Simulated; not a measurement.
# Y3LuO6: the cell at several levels of theory, part 2 of 2

The system is Y3LuO6 (A-type host), a generated structure that needn't be the ground state.

Plane waves. Earlier steps stand in the parts before.

**3. Relaxing with r2SCAN**

The cell of step 2 is the starting point.

Contents of input.yaml:

```yaml
crystal:
  lattice:
    - [5.8813151072, 0.0, 0.0046478066]
    - [0.0, 3.6546680301, 0.0]
    - [0.0051773454, 0.0, 6.3182571559]
  atoms:
    - { symbol: "Y", position: [0.7516070987, 0.5, 0.334814864] }
    - { symbol: "Y", position: [0.2506057291, 0.0, 0.1663165048] }
    - { symbol: O, position: [0.3510742635, 0.5, 0.3372186756] }
    - { symbol: O, position: [0.6455416544, 0.0, 0.1657602572] }
    - { symbol: O, position: [0.0019548615, 0.5, -0.0024619317] }
    - { symbol: "Y", position: [0.7546860629, 0.0, 0.8312786641] }
    - { symbol: Lu, position: [0.2557423337, 0.5, 0.6680864347] }
    - { symbol: O, position: [0.3508222746, 0.0, 0.8294546917] }
    - { symbol: O, position: [0.641865975, 0.5, 0.667916613] }
    - { symbol: O, position: [-0.0039002534, 0.0, 0.5016152065] }
kpoints:
  mp_grid: { grid: [4, 6, 4] }
hamiltonian:
  xc: r2scan
scf:
  occupations: { method: fermi_dirac, width: 0.02 }
relax:
  f_tol: 0.005
  cell: {}
```

On the command line:

```bash
$ dft run input.yaml --threads 4 --pin off --max-ram 6451MiB --backend cpu --events-out ev --progress --plain --runs-dir out
```

Log:

```text
Warning: RAYON_NUM_THREADS=4 ignored (pool sized by the plan → 4); use --threads N
Engine: dft, aarch64-unknown-linux-gnu
Pseudopotentials: kind: paw
Pseudopotential: Y, paw, valence charge 11, recommended cutoff 500 eV (meta_gga), Y.paw
Pseudopotential: O, paw, valence charge 6, recommended cutoff 500 eV (meta_gga), O.paw
Pseudopotential: Lu, paw, valence charge 25, recommended cutoff 500 eV (meta_gga), Lu.paw
Functional definition: r2SCAN
  parameter k0 = 0.174
  parameter k1 = 0.065
  parameter a1 = 4.9479
  exchange = r2scan_x(k0 = k0, k1 = k1, a1 = a1)
  correlation = r2scan_c
Crystal: 10 atoms, lattice volume = 135.806 Å³
Basis set: ecut = 500 eV, 3483 PW (Γ), exchange–correlation on 180×108×192 points (64 copies of the dense FFT grid, shifted against one another)
Bands: 57, of which v1, the nominal top of the filled ones, is band 47 counted from 1 (46 counted from 0)
Symmetry: 2 space group operations
Space group: Pm (ITA 6), of the structure as read, at distance tolerance 5.1e-5 Å
k-points: 40 of 96 (time reversal used)
Non-local potential: Y, projectors of the file, l = 0: 3, l = 1: 2, l = 2: 2, l = 3: 1
Non-local potential: O, projectors of the file, l = 0: 2, l = 1: 2, l = 2: 1
Non-local potential: Lu, projectors of the file, l = 0: 3, l = 1: 2, l = 2: 2, l = 3: 3
PAW form: soft (Blöchl's): semilocal exchange-correlation on the pseudo side does not see the compensation charge
PAW frozen core: Y, regenerated for the run's functional (the file was generated under x = pbe(κ = 0.804, μ = 0.2195149727645171), c = pbe(β = 0.06672455060314922))
PAW frozen core: O, regenerated for the run's functional (the file was generated under x = pbe(κ = 0.804, μ = 0.2195149727645171), c = pbe(β = 0.06672455060314922))
PAW frozen core: Lu, regenerated for the run's functional (the file was generated under x = pbe(κ = 0.804, μ = 0.2195149727645171), c = pbe(β = 0.06672455060314922))
PAW one-centre angular grid: Y, 590 points (default); XC on 160 Gauss nodes
PAW one-centre angular grid: O, 302 points (default); XC on 160 Gauss nodes
PAW one-centre angular grid: Lu, 974 points (default); XC on 160 Gauss nodes
Initial density: superposition of atomic densities (neutral atoms: chi_scale 0, normalization atom), corrected by the library's trained network
Initial wavefunctions: pseudopotential atomic-orbital guess
Functional: x = r2scan, c = r2scan; τ floored in thin density (d = 2e-4 eV/Å³)
SCF iter   1: F=—  HF=-29756.672653 eV  |F-HF|=—  |Δ(HF+E_count)|=         —  Δρ=1.14e-2  dr2=2.04e-1  dr2_τ=4.39e-1  ethr=1.77e-3  ⟨swp⟩=6.6  Hψ=9877  notcnv=0  defer=1
preconditioner: auto → Resta (q_TF=auto, 2.566 Å⁻¹)  ε∞=4.3  [insulator: Δε(μ)=4.906 eV  Ē_g=16.332 eV  σ=0.020 eV  W_gap=1.00  n_scr=38 (ndim 8)  ℏωp=29.5 eV  f_vac=0.023  D(μ)=0.00/eV (n_scr^D=0)  ε∞_Penn≈4.3]
SCF iter   2: F=—  HF=-29756.904140 eV  |F-HF|=—  |Δ(HF+E_count)|=   2.31e-1  Δρ=6.18e-3  dr2=3.14e-2  dr2_τ=7.78e-3  ethr=2.17e-4  ⟨swp⟩=4.0  Hψ=5165  notcnv=0  defer=162
SCF iter   3: F=—  HF=-29756.891834 eV  |F-HF|=—  |Δ(HF+E_count)|=   1.23e-2  Δρ=3.79e-3  dr2=1.12e-2  dr2_τ=1.30e-3  ethr=3.34e-5  ⟨swp⟩=4.0  Hψ=4576  notcnv=0  defer=122
automatic band count: iteration 3 solves 56 bands in place of 57: the levels show a gap, and the empty bands left out lie too high to hold charge; the band table lists the bands solved (type scf.n_extra_bands for more)
SCF iter   4: F=—  HF=-29756.889773 eV  |F-HF|=—  |Δ(HF+E_count)|=   2.06e-3  Δρ=1.72e-3  dr2=3.86e-3  dr2_τ=2.06e-4  ethr=1.19e-5  ⟨swp⟩=2.2  Hψ=3570  notcnv=0  defer=125
SCF iter   5: F=—  HF=-29756.889189 eV  |F-HF|=—  |Δ(HF+E_count)|=   5.85e-4  Δρ=3.86e-4  dr2=1.27e-4  dr2_τ=2.31e-5  ethr=4.11e-6  ⟨swp⟩=2.0  Hψ=3609  notcnv=0  defer=85
automatic band count: iteration 5 solves 55 bands in place of 56: the levels show a gap, and the empty bands left out lie too high to hold charge; the band table lists the bands solved (type scf.n_extra_bands for more)
SCF iter   6: F=—  HF=-29756.889230 eV  |F-HF|=—  |Δ(HF+E_count)|=   4.15e-5  Δρ=1.62e-4  dr2=3.05e-5  dr2_τ=4.42e-6  ethr=1.35e-7  ⟨swp⟩=2.0  Hψ=3995  notcnv=0  defer=85
SCF iter   7: F=—  HF=-29756.889229 eV  |F-HF|=—  |Δ(HF+E_count)|=   1.41e-6  Δρ=5.56e-5  dr2=5.28e-6  dr2_τ=6.23e-7  ethr=3.24e-8  ⟨swp⟩=2.0  Hψ=3304  notcnv=0  defer=85
SCF iter   8: F=—  HF=-29756.889228 eV  |F-HF|=—  |Δ(HF+E_count)|=   9.34e-7  Δρ=1.25e-5  dr2=1.78e-7  dr2_τ=1.59e-8  ethr=5.62e-9  ⟨swp⟩=2.0  Hψ=3299  notcnv=0  defer=85
SCF iter   9: F=-29756.889228 eV  HF=-29756.889228 eV  |F-HF|=7.93e-8  |Δ(HF+E_count)|=   8.32e-8  Δρ=8.36e-6  dr2=9.46e-8  dr2_τ=9.62e-9  ethr=1.06e-10  ⟨swp⟩=5.0  Hψ=9878  notcnv=0
SCF 1 converged in 9 iterations: F = -29756.889228 eV  dr2 = 9.46e-8
relax step   1: F+E_penalty+E_count = -29756.88922771 eV  Δ(F+E_penalty+E_count) = +0.000e0 eV  max|allowed force component| = 1.139e-1 eV/Å  Δτ_max = 0.0000 Å  P = -2.913 GPa  Ω = 135.806 Å³  (9 SCF iters, dr2 threshold 1.00e-7 eV, accepted)
Crystal: 10 atoms, lattice volume = 130.980 Å³
Basis set: ecut = 500 eV, 3339 PW (Γ), exchange–correlation on 180×108×192 points (64 copies of the dense FFT grid, shifted against one another)
Initial density: handed on by an earlier stage of this run
Initial wavefunctions: those handed on with the density
iter 1 solved again at ethr=4.00e-5 eV; its pass at ethr=3.10e-3 eV (dr2=3.76e-2 eV) is discarded
SCF iter   1: F=—  HF=-29756.779540 eV  |F-HF|=—  |Δ(HF+E_count)|=         —  Δρ=5.14e-3  dr2=3.87e-2  dr2_τ=2.65e-1  ethr=4.00e-5  ⟨swp⟩=2.8  Hψ=11007  notcnv=0
automatic band count: iteration 1 solves 54 bands in place of 57: the levels show a gap, and the empty bands left out lie too high to hold charge; the band table lists the bands solved (type scf.n_extra_bands for more)
preconditioner: auto → Resta (q_TF=auto, 2.582 Å⁻¹)  ε∞=4.6  [insulator: Δε(μ)=4.780 eV  Ē_g=15.829 eV  σ=0.020 eV  W_gap=1.00  n_scr=38 (ndim 8)  ℏωp=30.1 eV  f_vac=0.021  D(μ)=0.00/eV (n_scr^D=0)  ε∞_Penn≈4.6]
SCF iter   2: F=—  HF=-29756.891565 eV  |F-HF|=—  |Δ(HF+E_count)|=   1.12e-1  Δρ=2.47e-3  dr2=8.79e-3  dr2_τ=5.29e-4  ethr=4.00e-5  ⟨swp⟩=3.8  Hψ=4654  notcnv=0
SCF iter   3: F=—  HF=-29756.889810 eV  |F-HF|=—  |Δ(HF+E_count)|=   1.76e-3  Δρ=1.06e-3  dr2=1.01e-3  dr2_τ=1.35e-4  ethr=9.35e-6  ⟨swp⟩=3.9  Hψ=4504  notcnv=0
SCF iter   4: F=—  HF=-29756.889904 eV  |F-HF|=—  |Δ(HF+E_count)|=   9.48e-5  Δρ=5.21e-4  dr2=2.65e-4  dr2_τ=3.90e-5  ethr=1.08e-6  ⟨swp⟩=2.1  Hψ=4300  notcnv=0
SCF iter   5: F=—  HF=-29756.889891 eV  |F-HF|=—  |Δ(HF+E_count)|=   1.30e-5  Δρ=1.32e-4  dr2=2.53e-5  dr2_τ=4.77e-6  ethr=2.82e-7  ⟨swp⟩=2.0  Hψ=3880  notcnv=0
SCF iter   6: F=—  HF=-29756.889874 eV  |F-HF|=—  |Δ(HF+E_count)|=   1.77e-5  Δρ=1.14e-4  dr2=1.47e-5  dr2_τ=1.07e-6  ethr=2.69e-8  ⟨swp⟩=2.0  Hψ=4040  notcnv=0
SCF iter   7: F=—  HF=-29756.889870 eV  |F-HF|=—  |Δ(HF+E_count)|=   3.97e-6  Δρ=3.55e-5  dr2=1.70e-6  dr2_τ=1.54e-7  ethr=1.57e-8  ⟨swp⟩=2.0  Hψ=4040  notcnv=0
SCF iter   8: F=-29756.889870 eV  HF=-29756.889870 eV  |F-HF|=4.04e-8  |Δ(HF+E_count)|=   3.93e-7  Δρ=1.14e-5  dr2=1.70e-7  dr2_τ=1.10e-8  ethr=1.06e-9  ⟨swp⟩=4.4  Hψ=7981  notcnv=0
SCF 2 converged in 8 iterations: F = -29756.889870 eV  dr2 = 1.70e-7
relax step   2: F+E_penalty+E_count = -29756.88986998 eV  Δ(F+E_penalty+E_count) = -6.423e-4 eV  max|allowed force component| = 3.287e-1 eV/Å  Δτ_max = 0.0262 Å  P = +2.033 GPa  Ω = 130.980 Å³  energy of the carried Pulay correction = +2.786e-3 eV  (8 SCF iters, dr2 threshold 1.00e-6 eV, rejected (line search))
Crystal: 10 atoms, lattice volume = 133.296 Å³
Basis set: ecut = 500 eV, 3397 PW (Γ), exchange–correlation on 180×108×192 points (64 copies of the dense FFT grid, shifted against one another)
iter 1 solved again at ethr=2.30e-5 eV; its pass at ethr=3.10e-3 eV (dr2=2.16e-2 eV) is discarded
SCF iter   1: F=—  HF=-29756.863619 eV  |F-HF|=—  |Δ(HF+E_count)|=         —  Δρ=3.80e-3  dr2=2.19e-2  dr2_τ=1.16e-1  ethr=2.30e-5  ⟨swp⟩=3.0  Hψ=11071  notcnv=0
automatic band count: iteration 1 solves 54 bands in place of 57: the levels show a gap, and the empty bands left out lie too high to hold charge; the band table lists the bands solved (type scf.n_extra_bands for more)
preconditioner: auto → Resta (q_TF=auto, 2.574 Å⁻¹)  ε∞=4.6  [insulator: Δε(μ)=4.683 eV  Ē_g=15.754 eV  σ=0.020 eV  W_gap=1.00  n_scr=38 (ndim 8)  ℏωp=29.8 eV  f_vac=0.025  D(μ)=0.00/eV (n_scr^D=0)  ε∞_Penn≈4.6]
SCF iter   2: F=—  HF=-29756.915408 eV  |F-HF|=—  |Δ(HF+E_count)|=   5.18e-2  Δρ=1.57e-3  dr2=3.28e-3  dr2_τ=3.21e-4  ethr=2.30e-5  ⟨swp⟩=3.7  Hψ=4648  notcnv=0
SCF iter   3: F=—  HF=-29756.914800 eV  |F-HF|=—  |Δ(HF+E_count)|=   6.08e-4  Δρ=7.39e-4  dr2=4.73e-4  dr2_τ=7.12e-5  ethr=3.48e-6  ⟨swp⟩=3.4  Hψ=4442  notcnv=0
SCF iter   4: F=—  HF=-29756.914844 eV  |F-HF|=—  |Δ(HF+E_count)|=   4.39e-5  Δρ=3.45e-4  dr2=9.56e-5  dr2_τ=1.26e-5  ethr=5.03e-7  ⟨swp⟩=2.1  Hψ=3732  notcnv=0
SCF iter   5: F=—  HF=-29756.914837 eV  |F-HF|=—  |Δ(HF+E_count)|=   7.04e-6  Δρ=8.69e-5  dr2=8.27e-6  dr2_τ=7.08e-7  ethr=1.02e-7  ⟨swp⟩=2.0  Hψ=4040  notcnv=0
SCF iter   6: F=—  HF=-29756.914835 eV  |F-HF|=—  |Δ(HF+E_count)|=   1.92e-6  Δρ=4.16e-5  dr2=2.11e-6  dr2_τ=3.03e-7  ethr=8.80e-9  ⟨swp⟩=2.0  Hψ=4041  notcnv=0
SCF iter   7: F=—  HF=-29756.914834 eV  |F-HF|=—  |Δ(HF+E_count)|=   1.25e-6  Δρ=1.88e-5  dr2=5.95e-7  dr2_τ=4.13e-8  ethr=2.24e-9  ⟨swp⟩=2.0  Hψ=4040  notcnv=0
SCF iter   8: F=—  HF=-29756.914834 eV  |F-HF|=—  |Δ(HF+E_count)|=   6.59e-9  Δρ=7.30e-6  dr2=7.83e-8  dr2_τ=6.50e-9  ethr=6.33e-10  ⟨swp⟩=2.0  Hψ=3857  notcnv=0
SCF iter   9: F=—  HF=-29756.914834 eV  |F-HF|=—  |Δ(HF+E_count)|=   1.55e-9  Δρ=4.43e-6  dr2=2.02e-8  dr2_τ=2.76e-9  ethr=8.33e-11  ⟨swp⟩=2.0  Hψ=3379  notcnv=0
SCF iter  10: F=—  HF=-29756.914834 eV  |F-HF|=—  |Δ(HF+E_count)|=   3.27e-9  Δρ=7.23e-7  dr2=5.59e-10  dr2_τ=4.42e-11  ethr=2.15e-11  ⟨swp⟩=2.0  Hψ=3860  notcnv=0
SCF iter  11: F=-29756.914834 eV  HF=-29756.914834 eV  |F-HF|=2.18e-11  |Δ(HF+E_count)|=  2.29e-10  Δρ=2.55e-7  dr2=6.02e-11  dr2_τ=9.63e-12  ethr=1.00e-12  ⟨swp⟩=5.0  Hψ=9670  notcnv=0
SCF 3 converged in 11 iterations: F = -29756.914834 eV  dr2 = 6.02e-11
relax step   3: F+E_penalty+E_count = -29756.91483390 eV  Δ(F+E_penalty+E_count) = -2.561e-2 eV  max|allowed force component| = 5.328e-2 eV/Å  Δτ_max = 0.0067 Å  P = -0.176 GPa  Ω = 133.296 Å³  energy of the carried Pulay correction = +1.437e-3 eV  (11 SCF iters, accepted)
Crystal: 10 atoms, lattice volume = 133.178 Å³
Basis set: ecut = 500 eV, 3389 PW (Γ), exchange–correlation on 180×108×192 points (64 copies of the dense FFT grid, shifted against one another)
iter 1 solved again at ethr=1.28e-7 eV; its pass at ethr=3.10e-3 eV (dr2=1.20e-4 eV) is discarded
SCF iter   1: F=—  HF=-29756.914926 eV  |F-HF|=—  |Δ(HF+E_count)|=         —  Δρ=2.81e-4  dr2=1.13e-4  dr2_τ=6.83e-4  ethr=1.28e-7  ⟨swp⟩=2.3  Hψ=9914  notcnv=0
automatic band count: iteration 1 solves 54 bands in place of 57: the levels show a gap, and the empty bands left out lie too high to hold charge; the band table lists the bands solved (type scf.n_extra_bands for more)
preconditioner: auto → Resta (q_TF=auto, 2.574 Å⁻¹)  ε∞=4.6  [insulator: Δε(μ)=4.706 eV  Ē_g=15.780 eV  σ=0.020 eV  W_gap=1.00  n_scr=38 (ndim 8)  ℏωp=29.8 eV  f_vac=0.023  D(μ)=0.00/eV (n_scr^D=0)  ε∞_Penn≈4.6]
SCF iter   2: F=—  HF=-29756.915112 eV  |F-HF|=—  |Δ(HF+E_count)|=   1.86e-4  Δρ=1.13e-4  dr2=1.54e-5  dr2_τ=1.90e-6  ethr=1.20e-7  ⟨swp⟩=2.0  Hψ=4040  notcnv=0
SCF iter   3: F=—  HF=-29756.915110 eV  |F-HF|=—  |Δ(HF+E_count)|=   2.30e-6  Δρ=5.59e-5  dr2=3.26e-6  dr2_τ=3.85e-7  ethr=1.63e-8  ⟨swp⟩=2.0  Hψ=3880  notcnv=0
SCF iter   4: F=—  HF=-29756.915110 eV  |F-HF|=—  |Δ(HF+E_count)|=   7.86e-8  Δρ=3.15e-5  dr2=7.10e-7  dr2_τ=8.22e-8  ethr=3.47e-9  ⟨swp⟩=2.0  Hψ=4040  notcnv=0
SCF iter   5: F=—  HF=-29756.915110 eV  |F-HF|=—  |Δ(HF+E_count)|=   4.61e-9  Δρ=1.34e-5  dr2=2.01e-7  dr2_τ=3.58e-8  ethr=1.89e-10  ⟨swp⟩=5.0  Hψ=9675  notcnv=0
SCF iter   6: F=-29756.915109 eV  HF=-29756.915109 eV  |F-HF|=5.25e-9  |Δ(HF+E_count)|=   1.03e-7  Δρ=4.08e-6  dr2=1.76e-8  dr2_τ=2.19e-9  ethr=1.89e-10  ⟨swp⟩=5.0  Hψ=9265  notcnv=0
SCF 4 converged in 6 iterations: F = -29756.915109 eV  dr2 = 1.76e-8
relax step   4: F+E_penalty+E_count = -29756.91510947 eV  Δ(F+E_penalty+E_count) = -2.756e-4 eV  max|allowed force component| = 2.213e-2 eV/Å  Δτ_max = 0.0016 Å  P = +0.013 GPa  Ω = 133.178 Å³  energy of the carried Pulay correction = +1.505e-3 eV  (6 SCF iters, dr2 threshold 1.77e-7 eV, accepted)
Crystal: 10 atoms, lattice volume = 133.184 Å³
iter 1 solved again at ethr=1.24e-7 eV; its pass at ethr=3.10e-3 eV (dr2=1.17e-4 eV) is discarded
SCF iter   1: F=—  HF=-29756.915040 eV  |F-HF|=—  |Δ(HF+E_count)|=         —  Δρ=2.89e-4  dr2=1.08e-4  dr2_τ=8.74e-4  ethr=1.24e-7  ⟨swp⟩=2.0  Hψ=10099  notcnv=0
automatic band count: iteration 1 solves 54 bands in place of 57: the levels show a gap, and the empty bands left out lie too high to hold charge; the band table lists the bands solved (type scf.n_extra_bands for more)
preconditioner: auto → Resta (q_TF=auto, 2.574 Å⁻¹)  ε∞=4.6  [insulator: Δε(μ)=4.704 eV  Ē_g=15.777 eV  σ=0.020 eV  W_gap=1.00  n_scr=38 (ndim 8)  ℏωp=29.8 eV  f_vac=0.024  D(μ)=0.00/eV (n_scr^D=0)  ε∞_Penn≈4.6]
SCF iter   2: F=—  HF=-29756.915188 eV  |F-HF|=—  |Δ(HF+E_count)|=   1.48e-4  Δρ=1.29e-4  dr2=1.84e-5  dr2_τ=1.45e-6  ethr=1.15e-7  ⟨swp⟩=2.0  Hψ=4037  notcnv=0
SCF iter   3: F=—  HF=-29756.915183 eV  |F-HF|=—  |Δ(HF+E_count)|=   4.66e-6  Δρ=5.47e-5  dr2=2.32e-6  dr2_τ=2.70e-7  ethr=1.96e-8  ⟨swp⟩=2.0  Hψ=3805  notcnv=0
SCF iter   4: F=—  HF=-29756.915183 eV  |F-HF|=—  |Δ(HF+E_count)|=   4.90e-7  Δρ=3.09e-5  dr2=6.99e-7  dr2_τ=8.55e-8  ethr=2.46e-9  ⟨swp⟩=2.0  Hψ=4040  notcnv=0
SCF iter   5: F=—  HF=-29756.915183 eV  |F-HF|=—  |Δ(HF+E_count)|=   3.20e-7  Δρ=1.37e-5  dr2=2.07e-7  dr2_τ=3.19e-8  ethr=7.44e-10  ⟨swp⟩=2.0  Hψ=4040  notcnv=0
SCF iter   6: F=-29756.915183 eV  HF=-29756.915183 eV  |F-HF|=4.04e-10  |Δ(HF+E_count)|=   4.76e-8  Δρ=3.84e-6  dr2=1.70e-8  dr2_τ=1.66e-9  ethr=3.26e-11  ⟨swp⟩=4.0  Hψ=9626  notcnv=0
SCF 5 converged in 6 iterations: F = -29756.915183 eV  dr2 = 1.70e-8
relax step   5: F+E_penalty+E_count = -29756.91518303 eV  Δ(F+E_penalty+E_count) = -7.356e-5 eV  max|allowed force component| = 4.810e-3 eV/Å  Δτ_max = 0.0025 Å  P = +0.004 GPa  Ω = 133.184 Å³  energy of the carried Pulay correction = +1.502e-3 eV  (6 SCF iters, dr2 threshold 3.06e-8 eV, accepted)
Initial wavefunctions: pseudopotential atomic-orbital guess (no wavefunctions were taken with the density)
iter 1 solved again at ethr=2.03e-8 eV; its pass at ethr=3.10e-3 eV (dr2=1.90e-5 eV) is discarded
SCF iter   1: F=—  HF=-29756.913660 eV  |F-HF|=—  |Δ(HF+E_count)|=         —  Δρ=6.49e-5  dr2=5.51e-7  dr2_τ=3.25e-6  ethr=2.03e-8  ⟨swp⟩=4.0  Hψ=18224  notcnv=0
preconditioner: auto → Resta (q_TF=auto, 2.574 Å⁻¹)  ε∞=4.4  [insulator: Δε(μ)=4.703 eV  Ē_g=16.175 eV  σ=0.020 eV  W_gap=1.00  n_scr=38 (ndim 8)  ℏωp=29.8 eV  f_vac=0.024  D(μ)=0.00/eV (n_scr^D=0)  ε∞_Penn≈4.4]
SCF iter   2: F=—  HF=-29756.913660 eV  |F-HF|=—  |Δ(HF+E_count)|=   1.67e-7  Δρ=3.40e-5  dr2=1.63e-7  dr2_τ=1.88e-7  ethr=5.86e-10  ⟨swp⟩=2.1  Hψ=4064  notcnv=0
SCF iter   3: F=—  HF=-29756.913661 eV  |F-HF|=—  |Δ(HF+E_count)|=   3.22e-7  Δρ=7.76e-6  dr2=3.48e-8  dr2_τ=9.17e-9  ethr=1.74e-10  ⟨swp⟩=2.0  Hψ=4160  notcnv=0
SCF iter   4: F=—  HF=-29756.913661 eV  |F-HF|=—  |Δ(HF+E_count)|=   3.27e-8  Δρ=1.29e-6  dr2=1.54e-9  dr2_τ=4.02e-10  ethr=3.71e-11  ⟨swp⟩=2.0  Hψ=4160  notcnv=0
SCF iter   5: F=—  HF=-29756.913661 eV  |F-HF|=—  |Δ(HF+E_count)|=  1.86e-10  Δρ=5.53e-7  dr2=2.75e-10  dr2_τ=2.92e-11  ethr=1.64e-12  ⟨swp⟩=2.0  Hψ=4076  notcnv=0
SCF iter   6: F=-29756.913661 eV  HF=-29756.913661 eV  |F-HF|=7.28e-12  |Δ(HF+E_count)|=  9.46e-11  Δρ=1.50e-7  dr2=2.95e-11  dr2_τ=3.61e-12  ethr=1.00e-12  ⟨swp⟩=5.0  Hψ=9484  notcnv=0
SCF 6 converged in 6 iterations: F = -29756.913661 eV  dr2 = 2.95e-11
relax step   6: F+E_penalty+E_count = -29756.91366056 eV  Δ(F+E_penalty+E_count) = +1.522e-3 eV  max|allowed force component| = 4.720e-3 eV/Å  Δτ_max = 0.0000 Å  P = +0.011 GPa  Ω = 133.184 Å³  stress off target by 2.30e-2 GPa  SCF on the basis re-selected at this cell (its energy is not comparable with the rows above)  (6 SCF iters)
basis re-selected at this cell: Δ(F+E_penalty+E_count) = +1.522e-3 eV, ΔP = +0.007 GPa vs the last step (what re-selecting the basis moved, of the pressure what is left beyond the Pulay correction that the steps carried, after the strain that the cell walked since its last selection, with what the two solves' SCF thresholds leave and, on support functions, any second-order correction that the steps lacked; it is no measure of the basis error at this ecutwfc). This SCF's stress stands 2.30e-2 GPa from its target on what of the cell is left free (relax.cell.stress_tol is 5.00e-2 GPa) and its largest allowed force component is 4.72e-3 eV/Å (relax.f_tol is 5.00e-3 eV/Å): within both
SCF converged after 6 iterations
Free energy (F): -29756.913661 eV
Harris-Foulkes:  -29756.913661 eV  (|F-HF|=7.28e-12)
Internal energy: -29756.913661 eV  (E = F + TS)
E sigma→0 (E₀):  -29756.913661 eV
Fermi energy:    12.699873 eV
--- Per-component energies (eV) ---
  E_band       = -199.566854
  E_kinetic    = 2405.357403
  E_local      = -10794.338031  (includes V_loc(G=0)·N_el)
  E_nonlocal   = 1002.520018
  E_hartree    = 4355.016353
  E_xc         = -1171.460735
  E_vxc        = -1609.806882  (∫ρ·V_xc dr)
  E_paw        = -16868.185027  (= ΣΔE_a)
  E_vpaw       = -7.021061  (= ΣTr[D̂ρ^β])
  E_aug_tail   = 0.006267  (compensation charges beyond the density's cutoff)
  E_vtau       = 93.682814  (kinetic-family band-sum trace: ∫τ·v_τ [+ j·A + Jᵃ·Aᵃ] dr)
  E_ewald      = -8685.853925
  E_core_change = 0.024017  (= ΣΔE_core)
  E_smearing   = -0.000000  (= −TS)
  E_closure    = 0.000000  (closes the sum)
  Σ components = -29756.913661   (vs F -29756.913661, Δ=0.00e0)
--- Forces (eV/Å), atoms counted from 1 ---
  atom   1  Y      0.00110268     0.00000000     0.00078809
  atom   2  Y     -0.00256074     0.00000000    -0.00281710
  atom   3  O      0.00310282     0.00000000    -0.00363761
  atom   4  O     -0.00471900     0.00000000     0.00076068
  atom   5  O      0.00119981    -0.00000000     0.00134528
  atom   6  Y      0.00180724     0.00000000    -0.00075699
  atom   7  Lu    -0.00033828     0.00000000     0.00298401
  atom   8  O      0.00215084     0.00000000     0.00414712
  atom   9  O     -0.00413856     0.00000000    -0.00151551
  atom  10  O      0.00240383     0.00000000    -0.00131212
  max |Σ_I F_I| component: 1.41e-5 eV/Å
--- Stress (GPa, compression-positive) ---
       -0.008979       0.000000      -0.010021
        0.000000       0.023021       0.000000
       -0.010021       0.000000       0.018824
  P = ⅓ Tr σ = 0.0110 GPa (0.110 kbar)
--- Relaxed structure (5 steps of the walk, 4 accepted, 1 SCFs on fresh bases) ---
  F+E_penalty+E_count = -29756.91366056 eV   max|allowed force component| = 4.720e-3 eV/Å   (the final SCF, on the basis selected at the relaxed cell)
  cell:  # Å, volume = 133.1838 Å³
    - [5.823377797616877, 2.3032342392524164e-19, 0.003956283609223731]
    - [1.3868615829490104e-19, 3.636533038786046, 5.615262920668428e-18]
    - [0.00440647852057787, 9.707966049093138e-18, 6.289109961045852]
  atoms:
    - { symbol: Y, position: [0.7524425954302462, 0.5000000000000001, 0.33521970977191] }
    - { symbol: Y, position: [0.24976380701736833, 1.1287474634082997e-19, 0.1661210971101953] }
    - { symbol: O, position: [0.3503513860872414, 0.5000000000000001, 0.3378679890186784] }
    - { symbol: O, position: [0.6460437815325422, 2.486255779914574e-21, 0.16575557000338736] }
    - { symbol: O, position: [0.0024366475618182114, 0.5000000000000001, -0.003126380528282059] }
    - { symbol: Y, position: [0.7555375219788845, 9.058619810019345e-20, 0.8311207187510354] }
    - { symbol: Lu, position: [0.25535853811948095, 0.5000000000000001, 0.6681146521440623] }
    - { symbol: O, position: [0.35014499998905135, 3.8706274069476945e-19, 0.8287829868009083] }
    - { symbol: O, position: [0.6414371955557798, 0.5000000000000001, 0.6679759397621032] }
    - { symbol: O, position: [-0.003516473272411834, -3.182933582026596e-19, 0.5021676970660018] }
```

Wall time 2.1 min (4 threads of Arm Neoverse V1, shared host); peak memory 0.88 GiB.

The path of the relaxation:

```
step  energy change (meV/atom)  largest force (eV/Å)  pressure (GPa)  volume (Å³/atom)
   1                       0.0                0.1139           -2.91            13.581
  2*                      -0.1                0.3287            2.03            13.098
   3                      -2.6                0.0533           -0.18            13.330
   4                      -2.6                0.0221            0.01            13.318
   5                      -2.6                0.0048            0.00            13.318
   6                      -2.4                0.0047            0.01            13.318
```

A star marks a trial step that the optimiser took back.

Step 6 solves the same cell on a plane-wave basis chosen anew, so the energy can jump there without a move.

The table lists every geometry solved, with passes on a fresh basis, whose energies don't compare exactly with the rows above.

|  | before | after | change |
| --- | --- | --- | --- |
| a (Å) | 5.881 | 5.823 | -0.99 % |
| b (Å) | 3.655 | 3.637 | -0.50 % |
| c (Å) | 6.318 | 6.289 | -0.46 % |
| β (°) | 90.092 | 90.079 | -0.01 % |
| volume (Å³/atom) | 13.581 | 13.318 | -1.93 % |
| shortest distance (Å) | 2.164 | 2.149 | -0.69 % |
| space group | Pm | Pm | same |

**4. Results**

What follows sums up all 2 parts.

```
 level  a (Å)  b (Å)  c (Å)   β (°)  volume (Å³/atom)  space group  SCF geometries
   PBE  5.881  3.655  6.318  90.092            13.581           Pm              11
r2SCAN  5.823  3.637  6.289  90.079            13.318           Pm               6
```

In words: The first relaxation changed the volume by -3.6 % from the start. The volume runs from r2SCAN (least) to PBE (most), a spread of 2.0 %, or 0.7 % in length if all axes shared it alike.
